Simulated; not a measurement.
# SiS2: the cost of one run

Program: an electronic-structure code. Level of theory: DFT PBE, scalar-relativistic, plane waves, PAW. These are calculated values, not measurements.

1 further run of the same task is left out (set aside as unsound or not needed).

## Step 1: Starting point

Symmetry: Im-3m, No. 229, cubic system. The conventional cell has a = 11.385 Å, b = 11.385 Å, c = 11.385 Å, α = 90.00°, β = 90.00°, γ = 90.00°. Si (site symmetry -4m2) is surrounded by 4 S at 2.15 Å. S (site symmetry mm2) has 2 Si at 2.15 Å as nearest neighbours.

Coordinates:

```
Si S
1.0
    -5.69238    5.69238    5.69238
     5.69238   -5.69238    5.69238
     5.69238    5.69238   -5.69238
Si S
6 12
Direct
  0.50000 0.75000 0.25000
  0.75000 0.25000 0.50000
  0.75000 0.50000 0.25000
  0.50000 0.25000 0.75000
  0.25000 0.75000 0.50000
  0.25000 0.50000 0.75000
  0.67202 0.00000 0.32798
  0.67202 0.67202 0.34404
  0.32798 0.65596 0.32798
  0.32798 0.67202 0.00000
  0.65596 0.32798 0.32798
  0.67202 0.34404 0.67202
  0.00000 0.32798 0.67202
  0.67202 0.32798 0.00000
  0.00000 0.67202 0.32798
  0.32798 0.00000 0.67202
  0.32798 0.32798 0.65596
  0.34404 0.67202 0.67202
```

The cell was relaxed beforehand at this level, from a generated guess; it needn't be the stable form of this composition. At a tolerance of 0.02 Å it has space group Im-3m (No. 229); it has 40.99 Å³/atom, an uncorrected energy of -0.27 eV/atom over the elements.

## Step 2: Bands, states and charges

input.yaml

```yaml
crystal:
  lattice:
    - [-5.6923786611, 5.6923786611, 5.6923786611]
    - [5.6923786611, -5.6923786611, 5.6923786611]
    - [5.6923786611, 5.6923786611, -5.6923786611]
  atoms:
    - { symbol: Si, position: [0.5, 0.75, 0.25] }
    - { symbol: Si, position: [0.75, 0.25, 0.5] }
    - { symbol: Si, position: [0.75, 0.5, 0.25] }
    - { symbol: Si, position: [0.5, 0.25, 0.75] }
    - { symbol: Si, position: [0.25, 0.75, 0.5] }
    - { symbol: Si, position: [0.25, 0.5, 0.75] }
    - { symbol: S, position: [0.6720201806, 0.0, 0.3279798194] }
    - { symbol: S, position: [0.6720201806, 0.6720201806, 0.3440403613] }
    - { symbol: S, position: [0.3279798194, 0.6559596387, 0.3279798194] }
    - { symbol: S, position: [0.3279798194, 0.6720201806, 0.0] }
    - { symbol: S, position: [0.6559596387, 0.3279798194, 0.3279798194] }
    - { symbol: S, position: [0.6720201806, 0.3440403613, 0.6720201806] }
    - { symbol: S, position: [0.0, 0.3279798194, 0.6720201806] }
    - { symbol: S, position: [0.6720201806, 0.3279798194, 0.0] }
    - { symbol: S, position: [0.0, 0.6720201806, 0.3279798194] }
    - { symbol: S, position: [0.3279798194, 0.0, 0.6720201806] }
    - { symbol: S, position: [0.3279798194, 0.3279798194, 0.6559596387] }
    - { symbol: S, position: [0.3440403613, 0.6720201806, 0.6720201806] }
basis:
  ecutwfc: 420
kpoints:
  mp_grid: { grid: [4, 4, 4] }
  band_path:
    path:
      - [[0.0, 0.0, 0.0], [0.5, -0.5, 0.5], [0.0, 0.0, 0.5], [0.0, 0.0, 0.0], [0.25, 0.25, 0.25], [0.5, -0.5, 0.5]]
      - [[0.25, 0.25, 0.25], [0.0, 0.0, 0.5]]
    npoints: 10
hamiltonian:
  xc: pbe
scf:
  occupations: { method: gaussian, width: 0.02 }
  n_extra_bands: 45
output:
  forces: true
  stress: true
  eigenvalues: true
  populations: true
  dos: { projected: true, de: 0.02, nscf_kmesh: { grid: [6, 6, 6] } }
  bader: false
```

Started as:

```console
dft run input.yaml --threads 1 --pin off --max-ram 2560MiB --backend cpu --events-out ev --progress --plain --runs-dir out
```

What time and memory should one allow on 1 thread of Arm Neoverse V1, shared host?

About 4.7 min, with a peak of 1.5 GiB.
